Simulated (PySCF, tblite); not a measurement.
# C₄H₈BClO: geometry, infrared bands and NMR shifts

What infrared bands and NMR shifts should C₄H₈BClO (`C=C[C@H](BCl)OC`) show?

The runs use tblite 0.8.0 and PySCF 2.14.0, with density-fitted response routines of our own; the level of theory stands in each step. All values are computed, except where a source is named. Atoms count from 0, in the outputs and in this text.

## (1) The starting structure

15 atoms, charge 0, multiplicity 1; geometry from: force field or distance geometry start.

Bonds of the start (Å): C0–C1 1.34, C1–C2 1.52, C2–B3 1.61, B3–Cl4 1.83, C2–O5 1.41, O5–C6 1.41, C0–H7 1.08, C0–H8 1.09, C1–H9 1.07, C2–H10 1.11, B3–H11 1.19, C6–H12 1.10, C6–H13 1.12, C6–H14 1.12.

## (2) Geometry optimisation with GFN2-xTB

The job: settings as JSON, then the geometry in Å.

```
{"job": {"kind": "relax", "xc": "GFN2-xTB", "basis": "xTB"}, "charge": 0, "multiplicity": 1}
C     -1.724100    -1.429300     0.084500
C     -0.853000    -0.561400    -0.438800
C      0.007100     0.320100     0.451900
B     -0.881900     1.556600     0.959200
Cl    -1.610200     2.755000    -0.216000
O      1.078600     0.848600    -0.295000
C      2.176100    -0.042300    -0.270500
H     -2.317500    -2.051100    -0.567800
H     -1.868300    -1.510800     1.160100
H     -0.735600    -0.515300    -1.503700
H      0.332500    -0.239800     1.351100
H     -1.062900     1.693700     2.128000
H      2.966000     0.349800    -0.921600
H      1.892700    -1.053100    -0.646500
H      2.596200    -0.112800     0.760700
```

Launch:

```bash
$ OMP_NUM_THREADS=1 python probes_run.py task.json out
```

This one command runs all jobs of the session in turn.

The log of the run:

```text
step      E/eV     max force
  0    -611.04797    2.256
  1    -611.20998    1.742
  2    -611.31979    0.813
  3    -611.34663    0.351
  4    -611.35781    0.244
  5    -611.36714    0.215
  6    -611.37006    0.153
  7    -611.37249    0.109
  8    -611.37393    0.104
  9    -611.37549    0.121
 10    -611.37694    0.102
 11    -611.37835    0.090
 12    -611.37960    0.091
 13    -611.38102    0.099
 14    -611.38284    0.113
 15    -611.38518    0.144
 16    -611.38771    0.126
 17    -611.39006    0.120
 18    -611.39228    0.112
 19    -611.39466    0.124
 20    -611.39696    0.131
 21    -611.39880    0.114
 22    -611.40026    0.105
 23    -611.40181    0.119
 24    -611.40388    0.149
 25    -611.40637    0.161
 26    -611.40874    0.164
 27    -611.41070    0.127
 28    -611.41263    0.121
 29    -611.41496    0.142
 30    -611.41776    0.183
 31    -611.42089    0.185
 32    -611.42418    0.144
 33    -611.42735    0.186
 34    -611.42870    0.237
 35    -611.43311    0.175
 36    -611.43643    0.128
 37    -611.43998    0.122
 38    -611.44203    0.130
 39    -611.44442    0.124
 40    -611.44724    0.133
 41    -611.44981    0.131
 42    -611.45213    0.115
 43    -611.45391    0.099
 44    -611.45525    0.082
 45    -611.45638    0.088
 46    -611.45742    0.086
 47    -611.45834    0.067
 48    -611.45920    0.072
 49    -611.46001    0.079
 50    -611.46077    0.059
 51    -611.46136    0.054
 52    -611.46182    0.052
 53    -611.46232    0.069
 54    -611.46291    0.082
 55    -611.46348    0.072
 56    -611.46386    0.041
 57    -611.46406    0.034
 58    -611.46421    0.038
 59    -611.46439    0.039
 60    -611.46463    0.040
 61    -611.46489    0.039
 62    -611.46511    0.032
 63    -611.46530    0.034
 64    -611.46552    0.037
 65    -611.46581    0.046
 66    -611.46617    0.052
 67    -611.46651    0.043
 68    -611.46677    0.037
 69    -611.46701    0.038
 70    -611.46728    0.044
 71    -611.46763    0.054
 72    -611.46801    0.050
 73    -611.46834    0.043
 74    -611.46860    0.044
 75    -611.46880    0.036
 76    -611.46896    0.029
 77    -611.46909    0.025
 78    -611.46920    0.027
 79    -611.46931    0.024
 80    -611.46942    0.029
 81    -611.46950    0.022
 82    -611.46956    0.019
 83    -611.46961    0.015
 84    -611.46966    0.018
 85    -611.46969    0.014
 86    -611.46971    0.009
```

Step by step: (not every step is listed)

| step | energy from step 0 (eV) | largest force (eV/Å) |
| --- | --- | --- |
| 0 | 0.0000 | 2.2557 |
| 1 | -0.1620 | 1.7424 |
| 2 | -0.2718 | 0.8132 |
| 3 | -0.2987 | 0.3507 |
| 4 | -0.3098 | 0.2442 |
| 5 | -0.3192 | 0.2145 |
| 6 | -0.3221 | 0.1534 |
| 7 | -0.3245 | 0.1090 |
| 8 | -0.3260 | 0.1040 |
| 15 | -0.3372 | 0.1440 |
| 22 | -0.3523 | 0.1047 |
| 29 | -0.3670 | 0.1419 |
| 36 | -0.3885 | 0.1285 |
| 43 | -0.4059 | 0.0990 |
| 50 | -0.4128 | 0.0586 |
| 57 | -0.4161 | 0.0345 |
| 64 | -0.4176 | 0.0369 |
| 71 | -0.4197 | 0.0543 |
| 78 | -0.4212 | 0.0267 |
| 81 | -0.4215 | 0.0220 |
| 82 | -0.4216 | 0.0186 |
| 83 | -0.4216 | 0.0153 |
| 84 | -0.4217 | 0.0181 |
| 85 | -0.4217 | 0.0140 |
| 86 | -0.4217 | 0.0093 |

Distances of close pairs at the start and the end, largest changes first:

| bond | before (Å) | after (Å) | change (Å) |
| --- | --- | --- | --- |
| B3–Cl4 | 1.830 | 1.674 | -0.156 |
| C6–H13 | 1.115 | 1.096 | -0.019 |
| B3–H11 | 1.191 | 1.172 | -0.018 |
| C6–H14 | 1.116 | 1.098 | -0.018 |
| C0–C1 | 1.336 | 1.320 | -0.016 |
| C0–H8 | 1.088 | 1.077 | -0.011 |
| C2–O5 | 1.409 | 1.420 | +0.011 |
| O5–C6 | 1.414 | 1.404 | -0.010 |

The next job starts from the end point, and lists it.

## (3) Vibrational analysis with GFN2-xTB

The job: settings as JSON, then the geometry in Å.

```
{"job": {"kind": "ir", "xc": "GFN2-xTB", "basis": "xTB"}, "charge": 0, "multiplicity": 1}
C     -1.534457    -1.518480     0.215377
C     -0.831908    -0.520880    -0.289405
C     -0.003114     0.449185     0.526197
B     -1.012709     1.655890     0.834158
Cl    -0.952634     3.065522    -0.065900
O      1.152229     0.885721    -0.174107
C      2.107947    -0.124119    -0.368308
H     -2.129287    -2.165852    -0.405674
H     -1.544017    -1.724980     1.272809
H     -0.833649    -0.313482    -1.351034
H      0.305518    -0.056322     1.457589
H     -1.840571     1.515265     1.652394
H      2.956194     0.346815    -0.861707
H      1.723124    -0.936022    -0.996596
H      2.432919    -0.550271     0.589846
```

The log of the run:

```text
mode    cm-1     km/mol
  1      31.4      0.20
  2      74.0      1.03
  3     111.3      0.60
  4     132.7      3.39
  5     185.8      2.17
  6     226.1      4.17
  7     290.3      2.73
  8     329.3      3.24
  9     469.0      1.92
 10     551.7      5.75
 11     621.2     30.07
 12     680.6     34.49
 13     745.9     32.77
 14     870.8      3.33
 15     887.3     25.64
 16     930.0      3.95
 17    1014.5     10.07
 18    1024.4     22.26
 19    1066.3    208.95
 20    1085.9     83.58
 21    1104.8     61.87
 22    1136.2      3.86
 23    1163.1      2.46
 24    1192.9      2.80
 25    1259.8      4.09
 26    1303.0     10.81
 27    1404.9      3.52
 28    1407.0      0.20
 29    1468.8      5.12
 30    1493.0      3.86
 31    1694.6     10.49
 32    2615.0     76.48
 33    2814.2     48.52
 34    2894.2     56.54
 35    2923.6     52.37
 36    3026.1     19.24
 37    3067.2     17.44
 38    3102.2     16.48
 39    3128.9     37.04
```

Which atoms move in the most intense modes:

| cm⁻¹ | km/mol | atoms |
| --- | --- | --- |
| 1066 | 208.9 | C2 27 %, B3 15 %, H11 15 %, C1 10 % |
| 1086 | 83.6 | H11 31 %, B3 22 %, C2 13 % |
| 1105 | 61.9 | O5 46 %, C2 23 %, C6 20 % |
| 2615 | 76.5 | H11 92 % |
| 2814 | 48.5 | H10 93 % |
| 2894 | 56.5 | H14 72 %, H13 19 % |
| 2924 | 52.4 | H13 74 %, H14 21 % |
| 3129 | 37.0 | H7 56 %, H8 32 % |

## (4) NMR shieldings: PBE0/pcSseg-1

Settings changed since step 3:

```diff
@@ -1,2 +1,2 @@
-{"job": {"kind": "ir", "xc": "GFN2-xTB", "basis": "xTB"}, "charge": 0, "multiplicity": 1}
+{"job": {"kind": "nmr", "xc": "PBE0", "basis": "pcSseg-1"}, "charge": 0, "multiplicity": 1}
 C     -1.534457    -1.518480     0.215377
```

Method: GIAO PBE0/pcSseg-1 NMR shielding, non-relativistic, gas phase.

The log of the run:

```text
coarse grid: 13104 points
cycle   1  E = -716.8738875555  dE =  8.116e-01  |g| = 5.475e-01  |ddm| = 3.337e+00
cycle   2  E = -716.8280659136  dE =  4.582e-02  |g| = 7.582e-01  |ddm| = 1.262e+00
cycle   3  E = -716.9344701840  dE = -1.064e-01  |g| = 8.738e-02  |ddm| = 8.280e-01
cycle   4  E = -716.9358069463  dE = -1.337e-03  |g| = 2.927e-02  |ddm| = 8.691e-02
cycle   5  E = -716.9360104620  dE = -2.035e-04  |g| = 6.097e-03  |ddm| = 2.980e-02
cycle   6  E = -716.9360192766  dE = -8.815e-06  |g| = 1.528e-03  |ddm| = 7.126e-03
final grid: 121976 points
cycle   7  E = -716.9859141640  dE = -3.350e-05  |g| = 1.125e-02  |ddm| = 2.765e-02
cycle   8  E = -716.9858909198  dE =  2.324e-05  |g| = 1.601e-02  |ddm| = 1.953e-02
cycle   9  E = -716.9859385925  dE = -4.767e-05  |g| = 1.525e-03  |ddm| = 1.243e-02
cycle  10  E = -716.9859390709  dE = -4.784e-07  |g| = 2.199e-04  |ddm| = 1.544e-03
cycle  11  E = -716.9859390806  dE = -9.773e-09  |g| = 8.556e-05  |ddm| = 2.367e-04
cycle  12  E = -716.9859390822  dE = -1.586e-09  |g| = 3.827e-05  |ddm| = 1.071e-04
cycle  13  E = -716.9859390826  dE = -3.602e-10  |g| = 7.002e-06  |ddm| = 3.686e-05
converged SCF energy = -716.9859390826

GIAO shielding tensors (ppm)
atom      isotropic    diamagn.    paramagn.     s11        s22        s33       span
  0 C       59.468     255.071    -195.602    -58.158     69.911    166.653    224.811
  1 C       43.565     257.603    -214.039    -68.389     58.741    140.342    208.731
  2 C       95.757     248.708    -152.950     73.435     89.875    123.961     50.526
  3 B       35.528     190.149    -154.621     -7.036      8.661    104.960    111.996
  4 Cl     673.606    1148.258    -474.652    348.983    550.781   1121.053    772.070
  5 O      303.324     395.998     -92.673    261.236    306.214    342.523     81.287
  6 C      127.104     245.433    -118.329     93.759    106.077    181.476     87.718
  7 H       26.038      29.625      -3.587     22.664     25.355     30.095      7.430
  8 H       26.066      31.738      -5.672     22.499     25.511     30.187      7.688
  9 H       25.964      32.972      -7.008     23.747     25.569     28.577      4.830
 10 H       27.430      32.774      -5.344     23.923     27.478     30.888      6.965
 11 H       25.278      28.408      -3.130     23.190     25.531     27.113      3.922
 12 H       27.786      28.718      -0.932     23.560     25.606     34.191     10.632
 13 H       28.033      30.582      -2.549     23.934     26.417     33.748      9.814
 14 H       28.615      29.739      -1.124     25.174     25.865     34.808      9.635
```

Run time: 40 s. Hardware: 1 thread of Arm Neoverse N1, shared host; peak memory 0.75 GiB.

The references, computed at this level on geometries of the same kind, shield at (ppm): 1H TMS 31.72, 13C TMS 186.9, 17O H2O 336.1, 11B BF3·OEt2 100.1, 35Cl HCl 950. Their shielding less the atom's gives the shift. The references are single molecules in the gas phase, so shifts against H2O, NH3, PH3, H3PO4 or CFCl3 are not on the usual liquid scales and can be off by tens of ppm. Atoms listed in one row are averaged.

| atoms | environment | σ (ppm) | δ (ppm) | δ scaled to CDCl3 |
| --- | --- | --- | --- | --- |
| C1 | alkene CH | 43.6 | 143.4 | 138.0 |
| C0 | terminal =CH2 carbon | 59.5 | 127.5 | 122.5 |
| C2 | allylic sp3 CH bonded to B and O | 95.8 | 91.2 | 87.1 |
| C6 | methyl carbon bonded to O | 127.1 | 59.8 | 56.5 |
| H11 | hydrogen on a boron bonded to C, Cl | 25.28 | 6.44 | – |
| H9 | hydrogen on an alkene CH | 25.96 | 5.75 | 5.53 |
| H7 | hydrogen on a terminal =CH2 carbon | 26.04 | 5.68 | 5.46 |
| H8 | hydrogen on a terminal =CH2 carbon | 26.07 | 5.65 | 5.43 |
| H10 | hydrogen on an allylic sp3 CH bonded to B and O | 27.43 | 4.29 | 4.15 |
| H12, H13, H14 | hydrogen on a methyl carbon bonded to O | 28.14 | 3.57 | 3.47 |
| B3 | boron bonded to C, Cl, H | 35.5 | 64.5 | – |
| Cl4 | chlorine bonded to B | 674 | 276 | – |
| O5 | ether oxygen | 303.3 | 32.8 | – |

The scaled column applies a straight-line fit of computed shieldings to shifts measured in CDCl3, with any fitted terms for Cl, Br or S neighbours (root-mean-square error 0.16 ppm for H, 1.9 ppm for C).

Charges from the same density, by scheme (e):

| atoms | Mulliken | IAO | Hirshfeld | ESP fit |
| --- | --- | --- | --- | --- |
| C0 | -0.11 | -0.31 | -0.09 | -0.40 |
| C1 | -0.28 | -0.14 | -0.04 | -0.22 |
| C2 | -0.05 | -0.06 | -0.03 | 0.35 |
| B3 | 0.34 | 0.09 | 0.14 | 0.13 |
| Cl4 | -0.15 | 0.01 | -0.03 | -0.09 |
| O5 | -0.51 | -0.39 | -0.15 | -0.41 |
| C6 | -0.02 | -0.20 | -0.04 | -0.15 |

Mayer bond orders: C0–C1 1.94, C1–C2 0.99, C2–B3 0.93, B3–Cl4 1.25, C2–O5 0.87, O5–C6 0.94.

## (5) What came out

| quantity | value |
| --- | --- |
| strongest single infrared mode (GFN2-xTB) | 1066 cm⁻¹, 209 km/mol |
| zero-point energy (GFN2-xTB) | 70.8 kcal/mol |
| 13C shifts against TMS (PBE0/pcSseg-1) | 143.4, 127.5, 91.2, 59.8 ppm |
| 1H shifts against TMS (PBE0/pcSseg-1, means over atoms taken as alike) | 6.44, 5.75, 5.68, 5.65, 4.29, 3.57 ppm |
| 11B shifts against BF3·OEt2 (PBE0/pcSseg-1) | 64.5 ppm |
| 35Cl shifts against HCl (PBE0/pcSseg-1) | 276 ppm |
| 17O shifts against H2O (PBE0/pcSseg-1) | 32.8 ppm |

What this shows: The optimisation took 86 steps and gained 0.422 eV; among the close pairs (by a distance rule), B3–Cl4 changed most, from 1.830 to 1.674 Å. All 39 modes are real, so the xTB geometry is a minimum. The strongest single mode, at 1066 cm⁻¹, is spread over many atoms; the largest shares are those of C2, B3, H11. Unscaled tight-binding wavenumbers are off by several per cent, some by more. Its intensities can rank the bands wrongly. C1 (alkene CH) lies farthest downfield among carbon, at 143.4 ppm; as expected for a trigonal carbon in a double bond. At PBE0/pcSseg-1: The largest span, 772 ppm, is at Cl4, where the paramagnetic term is -475 ppm.
